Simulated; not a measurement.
# Zr3TiO8: the cell at several levels of theory, part 2 of 3

The system is Zr3TiO8, tetragonal host, a generated structure that needn't be the ground state.

Plane waves. Earlier steps stand in the parts before.

### Step 3. Relaxation with r2SCAN

Start: the result of step 2.

input.yaml reads:

```yaml
crystal:
  lattice:
    - [3.5670604423, 0.0, 0.0]
    - [0.0, 7.1510875065, 0.0]
    - [0.0, 0.0, 5.3132673088]
  atoms:
    - { symbol: Ti, position: [0.0, 0.0, -0.0096531617] }
    - { symbol: Zr, position: [0.5, 0.2513304269, 0.5010867308] }
    - { symbol: O, position: [0.5, 0.0, 0.6652024548] }
    - { symbol: O, position: [0.5, 0.0, 0.1485261366] }
    - { symbol: O, position: [0.0, 0.2518421007, 0.3134438429] }
    - { symbol: O, position: [0.0, 0.2377875978, 0.8244145776] }
    - { symbol: Zr, position: [0.0, 0.5, 0.0094918818] }
    - { symbol: Zr, position: [0.5, 0.7486695731, 0.5010867308] }
    - { symbol: O, position: [0.5, 0.5, 0.7064590225] }
    - { symbol: O, position: [0.5, 0.5, 0.2020833634] }
    - { symbol: O, position: [0.0, 0.7481578993, 0.3134438429] }
    - { symbol: O, position: [0.0, 0.7622124022, 0.8244145776] }
kpoints:
  mp_grid: { grid: [6, 4, 4] }
hamiltonian:
  xc: r2scan
scf:
  occupations: { method: fermi_dirac, width: 0.02 }
relax:
  f_tol: 0.005
  cell: {}
output:
  write_density: true
  write_potential: true
  elf: true
  volumetric_format: npy
```

The log of the run:

```text
Engine: dft, x86_64-unknown-linux-gnu
Pseudopotentials: kind: paw
Pseudopotential: Ti, paw, valence charge 12, recommended cutoff 500 eV (meta_gga), Ti.paw
Pseudopotential: Zr, paw, valence charge 12, recommended cutoff 500 eV (meta_gga), Zr.paw
Pseudopotential: O, paw, valence charge 6, recommended cutoff 500 eV (meta_gga), O.paw
Functional definition: r2SCAN
  parameter k0 = 0.174
  parameter k1 = 0.065
  parameter a1 = 4.9479
  exchange = r2scan_x(k0 = k0, k1 = k1, a1 = a1)
  correlation = r2scan_c
Crystal: 12 atoms, lattice volume = 135.533 Å³
Basis set: ecut = 500 eV, 3481 PW (Γ), exchange–correlation on 108×216×160 points (64 copies of the dense FFT grid, shifted against one another)
Bands: 60, of which v1, the nominal top of the filled ones, is band 48 counted from 1 (47 counted from 0)
Symmetry: 4 space group operations
Space group: Pmm2 (ITA 25), of the structure as read, at distance tolerance 5.1e-5 Å
k-points: 36 of 96 (time reversal used)
Non-local potential: Ti, projectors of the file, l = 0: 3, l = 1: 2, l = 2: 3, l = 3: 1
Non-local potential: Zr, projectors of the file, l = 0: 3, l = 1: 2, l = 2: 2, l = 3: 2
Non-local potential: O, projectors of the file, l = 0: 2, l = 1: 2, l = 2: 1
PAW form: soft (Blöchl's): semilocal exchange-correlation on the pseudo side does not see the compensation charge
PAW frozen core: Ti, regenerated for the run's functional (the file was generated under x = pbe(κ = 0.804, μ = 0.2195149727645171), c = pbe(β = 0.06672455060314922))
PAW frozen core: Zr, regenerated for the run's functional (the file was generated under x = pbe(κ = 0.804, μ = 0.2195149727645171), c = pbe(β = 0.06672455060314922))
PAW frozen core: O, regenerated for the run's functional (the file was generated under x = pbe(κ = 0.804, μ = 0.2195149727645171), c = pbe(β = 0.06672455060314922))
PAW one-centre angular grid: Ti, 590 points (default); XC on 160 Gauss nodes
PAW one-centre angular grid: Zr, 590 points (default); XC on 160 Gauss nodes
PAW one-centre angular grid: O, 302 points (default); XC on 160 Gauss nodes
Initial density: superposition of atomic densities (neutral atoms: chi_scale 0, normalization atom), corrected by the library's trained network
Initial wavefunctions: pseudopotential atomic-orbital guess
Functional: x = r2scan, c = r2scan; τ floored in thin density (d = 2e-4 eV/Å³)
SCF iter   1: F=—  HF=-19659.844581 eV  |F-HF|=—  |Δ(HF+E_count)|=         —  Δρ=1.97e-2  dr2=6.47e-1  dr2_τ=7.56e-1  ethr=1.77e-3  ⟨swp⟩=5.9  Hψ=8255  notcnv=0  defer=39
preconditioner: auto → Resta (q_TF=auto, 2.576 Å⁻¹)  ε∞=4.3  [insulator: Δε(μ)=3.507 eV  Ē_g=16.007 eV  σ=0.020 eV  W_gap=1.00  n_scr=42 (ndim 8)  ℏωp=28.9 eV  f_vac=0.017  D(μ)=0.00/eV (n_scr^D=0)  ε∞_Penn≈4.3]
SCF iter   2: F=—  HF=-19660.025407 eV  |F-HF|=—  |Δ(HF+E_count)|=   1.81e-1  Δρ=1.05e-2  dr2=1.06e-1  dr2_τ=3.42e-2  ethr=6.74e-4  ⟨swp⟩=3.0  Hψ=4315  notcnv=0  defer=263
SCF iter   3: F=—  HF=-19660.014227 eV  |F-HF|=—  |Δ(HF+E_count)|=   1.12e-2  Δρ=4.29e-3  dr2=1.64e-2  dr2_τ=2.03e-3  ethr=1.11e-4  ⟨swp⟩=2.7  Hψ=3060  notcnv=0  defer=263
SCF iter   4: F=—  HF=-19660.013293 eV  |F-HF|=—  |Δ(HF+E_count)|=   9.34e-4  Δρ=1.73e-3  dr2=2.86e-3  dr2_τ=4.88e-4  ethr=1.71e-5  ⟨swp⟩=2.0  Hψ=2896  notcnv=0  defer=263
SCF iter   5: F=—  HF=-19660.012960 eV  |F-HF|=—  |Δ(HF+E_count)|=   3.33e-4  Δρ=4.14e-4  dr2=1.32e-4  dr2_τ=2.31e-5  ethr=2.98e-6  ⟨swp⟩=2.0  Hψ=3053  notcnv=0  defer=263
SCF iter   6: F=—  HF=-19660.012880 eV  |F-HF|=—  |Δ(HF+E_count)|=   7.93e-5  Δρ=1.53e-4  dr2=3.33e-5  dr2_τ=3.22e-6  ethr=1.37e-7  ⟨swp⟩=2.0  Hψ=3477  notcnv=0  defer=263
SCF iter   7: F=—  HF=-19660.013218 eV  |F-HF|=—  |Δ(HF+E_count)|=   3.37e-4  Δρ=5.66e-5  dr2=5.00e-6  dr2_τ=3.29e-7  ethr=3.47e-8  ⟨swp⟩=2.1  Hψ=2901  notcnv=0  defer=263
SCF iter   8: F=—  HF=-19660.013217 eV  |F-HF|=—  |Δ(HF+E_count)|=   2.98e-7  Δρ=1.68e-5  dr2=4.40e-7  dr2_τ=2.78e-8  ethr=5.21e-9  ⟨swp⟩=2.0  Hψ=3009  notcnv=0  defer=263
SCF iter   9: F=—  HF=-19660.013217 eV  |F-HF|=—  |Δ(HF+E_count)|=   2.91e-9  Δρ=8.59e-6  dr2=1.14e-7  dr2_τ=7.16e-9  ethr=1.04e-10  ⟨swp⟩=10.6  Hψ=20978  notcnv=0
SCF iter  10: F=-19660.013217 eV  HF=-19660.013217 eV  |F-HF|=3.18e-9  |Δ(HF+E_count)|=   1.50e-8  Δρ=2.19e-6  dr2=6.47e-9  dr2_τ=8.59e-10  ethr=1.04e-10  ⟨swp⟩=10.1  Hψ=19795  notcnv=0
SCF 1 converged in 10 iterations: F = -19660.013217 eV  dr2 = 6.47e-9
relax step   1: F+E_penalty+E_count = -19660.01321729 eV  Δ(F+E_penalty+E_count) = +0.000e0 eV  max|allowed force component| = 7.893e-2 eV/Å  Δτ_max = 0.0000 Å  P = -4.243 GPa  Ω = 135.533 Å³  (10 SCF iters, dr2 threshold 1.00e-7 eV, accepted)
[... from here on, the SCF cycles and remarks between the steps are left out ...]
relax step   2: F+E_penalty+E_count = -19660.05354656 eV  Δ(F+E_penalty+E_count) = -4.033e-2 eV  max|allowed force component| = 1.671e-1 eV/Å  Δτ_max = 0.0164 Å  P = +0.914 GPa  Ω = 132.113 Å³  energy of the carried Pulay correction = +2.533e-3 eV  (7 SCF iters, dr2 threshold 1.20e-6 eV, accepted)
relax step   3: F+E_penalty+E_count = -19660.05638294 eV  Δ(F+E_penalty+E_count) = -2.836e-3 eV  max|allowed force component| = 6.306e-2 eV/Å  Δτ_max = 0.0124 Å  P = +0.240 GPa  Ω = 132.383 Å³  energy of the carried Pulay correction = +2.331e-3 eV  (5 SCF iters, dr2 threshold 1.20e-6 eV, accepted)
relax step   4: F+E_penalty+E_count = -19660.05767296 eV  Δ(F+E_penalty+E_count) = -1.290e-3 eV  max|allowed force component| = 4.672e-2 eV/Å  Δτ_max = 0.0053 Å  P = -0.062 GPa  Ω = 132.404 Å³  energy of the carried Pulay correction = +2.315e-3 eV  (5 SCF iters, dr2 threshold 6.69e-7 eV, accepted)
relax step   5: F+E_penalty+E_count = -19660.05849356 eV  Δ(F+E_penalty+E_count) = -8.206e-4 eV  max|allowed force component| = 2.402e-2 eV/Å  Δτ_max = 0.0092 Å  P = -0.103 GPa  Ω = 132.233 Å³  energy of the carried Pulay correction = +2.443e-3 eV  (7 SCF iters, dr2 threshold 1.36e-7 eV, accepted)
relax step   6: F+E_penalty+E_count = -19660.05867801 eV  Δ(F+E_penalty+E_count) = -1.845e-4 eV  max|allowed force component| = 7.865e-3 eV/Å  Δτ_max = 0.0035 Å  P = -0.003 GPa  Ω = 132.125 Å³  energy of the carried Pulay correction = +2.524e-3 eV  (5 SCF iters, dr2 threshold 9.51e-8 eV, accepted)
relax step   7: F+E_penalty+E_count = -19660.05869194 eV  Δ(F+E_penalty+E_count) = -1.392e-5 eV  max|allowed force component| = 6.104e-3 eV/Å  Δτ_max = 0.0012 Å  P = -0.005 GPa  Ω = 132.127 Å³  energy of the carried Pulay correction = +2.523e-3 eV  (7 SCF iters, dr2 threshold 3.87e-9 eV, accepted)
relax step   8: F+E_penalty+E_count = -19660.05869813 eV  Δ(F+E_penalty+E_count) = -6.191e-6 eV  max|allowed force component| = 2.467e-3 eV/Å  Δτ_max = 0.0008 Å  P = -0.002 GPa  Ω = 132.125 Å³  energy of the carried Pulay correction = +2.524e-3 eV  (6 SCF iters, dr2 threshold 2.33e-9 eV, accepted)
relax step   9: F+E_penalty+E_count = -19660.05614886 eV  Δ(F+E_penalty+E_count) = +2.549e-3 eV  max|allowed force component| = 2.464e-3 eV/Å  Δτ_max = 0.0000 Å  P = +0.010 GPa  Ω = 132.125 Å³  stress off target by 1.51e-2 GPa  SCF on the basis re-selected at this cell (its energy is not comparable with the rows above)  (6 SCF iters)
basis re-selected at this cell: Δ(F+E_penalty+E_count) = +2.549e-3 eV, ΔP = +0.012 GPa vs the last step (what re-selecting the basis moved, of the pressure what is left beyond the Pulay correction that the steps carried, after the strain that the cell walked since its last selection, with what the two solves' SCF thresholds leave and, on support functions, any second-order correction that the steps lacked; it is no measure of the basis error at this ecutwfc). This SCF's stress stands 1.51e-2 GPa from its target on what of the cell is left free (relax.cell.stress_tol is 5.00e-2 GPa) and its largest allowed force component is 2.46e-3 eV/Å (relax.f_tol is 5.00e-3 eV/Å): within both
SCF converged after 6 iterations
Free energy (F): -19660.056149 eV
Harris-Foulkes:  -19660.056149 eV  (|F-HF|=2.18e-11)
Internal energy: -19660.056149 eV  (E = F + TS)
E sigma→0 (E₀):  -19660.056149 eV
Fermi energy:    12.091694 eV
--- Per-component energies (eV) ---
  E_band       = -480.254426
  E_kinetic    = 2693.545802
  E_local      = -4987.358084  (includes V_loc(G=0)·N_el)
  E_nonlocal   = 606.067599
  E_hartree    = 1720.011463
  E_xc         = -1157.930345
  E_vxc        = -1625.484300  (∫ρ·V_xc dr)
  E_paw        = -11242.593928  (= ΣΔE_a)
  E_vpaw       = -707.679749  (= ΣTr[D̂ρ^β])
  E_aug_tail   = 0.008333  (compensation charges beyond the density's cutoff)
  E_vtau       = 100.622975  (kinetic-family band-sum trace: ∫τ·v_τ [+ j·A + Jᵃ·Aᵃ] dr)
  E_ewald      = -7290.803780
  E_core_change = -1.003209  (= ΣΔE_core)
  E_smearing   = -0.000000  (= −TS)
  E_closure    = 0.000000  (closes the sum)
  Σ components = -19660.056149   (vs F -19660.056149, Δ=0.00e0)
--- Forces (eV/Å), atoms counted from 1 ---
  atom   1  Ti    -0.00000000     0.00000000     0.00111012
  atom   2  Zr    -0.00000000    -0.00246415     0.00139589
  atom   3  O      0.00000000    -0.00000000    -0.00242781
  atom   4  O     -0.00000000     0.00000000     0.00061703
  atom   5  O      0.00000000     0.00047747    -0.00095557
  atom   6  O     -0.00000000     0.00003268     0.00047914
  atom   7  Zr     0.00000000    -0.00000000    -0.00214384
  atom   8  Zr    -0.00000000     0.00246415     0.00139589
  atom   9  O      0.00000000    -0.00000000     0.00045023
  atom  10  O     -0.00000000     0.00000000     0.00057479
  atom  11  O      0.00000000    -0.00047747    -0.00095557
  atom  12  O     -0.00000000    -0.00003268     0.00047914
  max |Σ_I F_I| component: 1.95e-5 eV/Å
--- Stress (GPa, compression-positive) ---
        0.015139       0.000000       0.000000
        0.000000       0.002913      -0.000000
        0.000000      -0.000000       0.012707
  P = ⅓ Tr σ = 0.0103 GPa (0.103 kbar)
--- Band table (eV; the first three rows and the last of 36) ---
  k-point 0: bands = ["-48.4082", "-38.6778", "-38.3535", "-38.3325", "-23.6141", "-23.5704", "-23.4542", "-16.3926", "-16.2569", "-16.1379", "-15.9401", "-15.8582", "-15.8056", "-15.6411", "-15.6295", "-15.6175", "-8.2831", "-7.1878", "-7.1091", "-6.8396", "-6.5519", "-6.4916", "-6.4559", "-6.0405", "5.4892", "5.6396", "5.7420", "5.8877", "6.0597", "6.2355", "7.3054", "7.3114", "7.3577", "7.4304", "7.8172", "7.9811", "8.1290", "8.2859", "8.7512", "8.8212", "8.8470", "9.0778", "9.2165", "9.9351", "10.1366", "10.2661", "10.3238", "10.3951", "13.7649", "13.9554", "15.0128", "15.1386", "15.4357", "15.8912", "15.9071", "16.0905", "16.2180", "16.3873", "16.5868", "17.6003"]
[... 3 lines left out ...]
--- Relaxed structure (8 steps of the walk, 8 accepted, 1 SCFs on fresh bases) ---
  F+E_penalty+E_count = -19660.05614886 eV   max|allowed force component| = 2.464e-3 eV/Å   (the final SCF, on the basis selected at the relaxed cell)
  cell:  # Å, volume = 132.1253 Å³
    - [3.548887463071264, -5.234766342014238e-34, -1.4419116870218859e-34]
    - [-1.0494431701776135e-33, 7.100346952896014, -8.035644177204681e-18]
    - [-2.1477803229737676e-34, -5.970494064445793e-18, 5.243412746679984]
  atoms:
    - { symbol: Ti, position: [0.0, 5.932032907527872e-20, -0.008218264280303275] }
    - { symbol: Zr, position: [0.5, 0.24989221878984996, 0.5003921689185545] }
    - { symbol: O, position: [0.5, 3.325325642268596e-19, 0.6732615049449556] }
    - { symbol: O, position: [0.5, 2.548857445577511e-19, 0.15470260490584634] }
    - { symbol: O, position: [-1.0691058840368783e-50, 0.24918287502338207, 0.3089532716396841] }
    - { symbol: O, position: [1.0691058840368783e-50, 0.2376372270926684, 0.8205776994989962] }
    - { symbol: Zr, position: [-2.397135849363938e-50, 0.5000000000000001, 0.00822550463233169] }
    - { symbol: Zr, position: [0.5, 0.7501077812101502, 0.5003921689185545] }
    - { symbol: O, position: [0.5, 0.5000000000000001, 0.7075823438463622] }
    - { symbol: O, position: [0.5, 0.5000000000000001, 0.20460002583633793] }
    - { symbol: O, position: [-2.1382117680737565e-50, 0.7508171249766182, 0.3089532716396841] }
    - { symbol: O, position: [-6.41463530422127e-50, 0.7623627729073318, 0.8205776994989962] }
```

Run time: 50 s. Hardware: 1 × NVIDIA H100 80GB HBM3 with 2 threads of AMD EPYC 7R13 (Zen 3), shared host; peak host memory 1.4 GiB.

Step by step:

```
step  energy change (meV/atom)  largest force (eV/Å)  pressure (GPa)  volume (Å³/atom)
   1                       0.0                0.0789           -4.24            11.294
   2                      -3.4                0.1671            0.91            11.009
   3                      -3.6                0.0631            0.24            11.032
   4                      -3.7                0.0467           -0.06            11.034
   5                      -3.8                0.0240           -0.10            11.019
   6                      -3.8                0.0079            0.00            11.010
   7                      -3.8                0.0061            0.00            11.011
   8                      -3.8                0.0025            0.00            11.010
   9                      -3.6                0.0025            0.01            11.010
```

Step 9 solves the same cell on a plane-wave basis chosen anew, so the energy can jump there without a move.

The table lists every geometry solved, with passes on a fresh basis, whose energies don't compare exactly with the rows above.

|  | before | after | change |
| --- | --- | --- | --- |
| a (Å) | 3.567 | 3.549 | -0.51 % |
| b (Å) | 7.151 | 7.100 | -0.71 % |
| c (Å) | 5.313 | 5.243 | -1.31 % |
| volume (Å³/atom) | 11.294 | 11.010 | -2.51 % |
| shortest distance (Å) | 1.915 | 1.911 | -0.22 % |
| space group | Pmm2 | Pmm2 | same |

Density in a lattice plane of the grid's cell (edges 7.10 and 5.24 Å, at 0.000 of the third edge), which holds Ti and O and Zr.

Ten even steps from '0' (0.03 e/Å³) to '9' (9.93 e/Å³):
```
862011210013431001211026
110025641001110014652001
000025631000000013652000
000002210000000001220000
000000000000000000000000
000000000000000000000000
000000000000000000000000
000001110000000001110000
000014641000000014641000
000015751000000015751000
000002320000000002320000
100000000001210000000000
651000000023432000000015
983000000133233100000038
```
Columns run along the first of these edges and rows up along the second, over one cell in 24 and 14 even steps from the bottom left corner. Atoms in the plane (fractional): Ti at (0.00, 0.99), O at (0.25, 0.31), O at (0.24, 0.82), Zr at (0.50, 0.01), O at (0.75, 0.31), O at (0.76, 0.82).

ELF in the same plane.

Ten even steps from ' ' (0.00) to '@' (0.85):
```
==**++--%%@@@@@@++--%%%%%%%%%%--++@@@@@@%%--++**
**==..**@@**++%%@@--::##%%##::--@@%%++**@@**..==
    ::%%@@**++%%@@++    ..    ++@@%%++**@@%%::  
    ::**@@@@@@@@%%==          ==%%@@@@@@@@**::  
      ::++****++--..          ..--++****++::    
          ......                  ......        
      ::--==++++==::          ::==++++==--::    
    ::**%%@@@@@@%%**::      ::**%%@@@@@@%%**::  
    ==%%@@%%++%%@@##--      --##@@%%++%%@@%%==  
    --%%@@##--##@@##::      ::##@@##--##@@%%--  
    ..**@@@@@@@@@@==....::....==@@@@@@@@@@**..  
==--....==####**--..++%%@@%%++..--**####==....--
**%%##..          ++@@%%**%%@@++          ..##%%
  --##::::++++==..++@@==  ==@@++..==++++::::##--
```
Columns run along the first of these edges and rows up along the second, over one cell in 24 and 14 even steps from the bottom left corner. Atoms in the plane (fractional): Ti at (0.00, 0.99), O at (0.25, 0.31), O at (0.24, 0.82), Zr at (0.50, 0.01), O at (0.75, 0.31), O at (0.76, 0.82).

Both are smooth fields of the valence electrons: close to the nuclei they are not physical.

Maxima of ELF outside the ion cores: 0.84 in the shell around O, 0.6 Å from O.

(Part 2 of 3 ends here.)
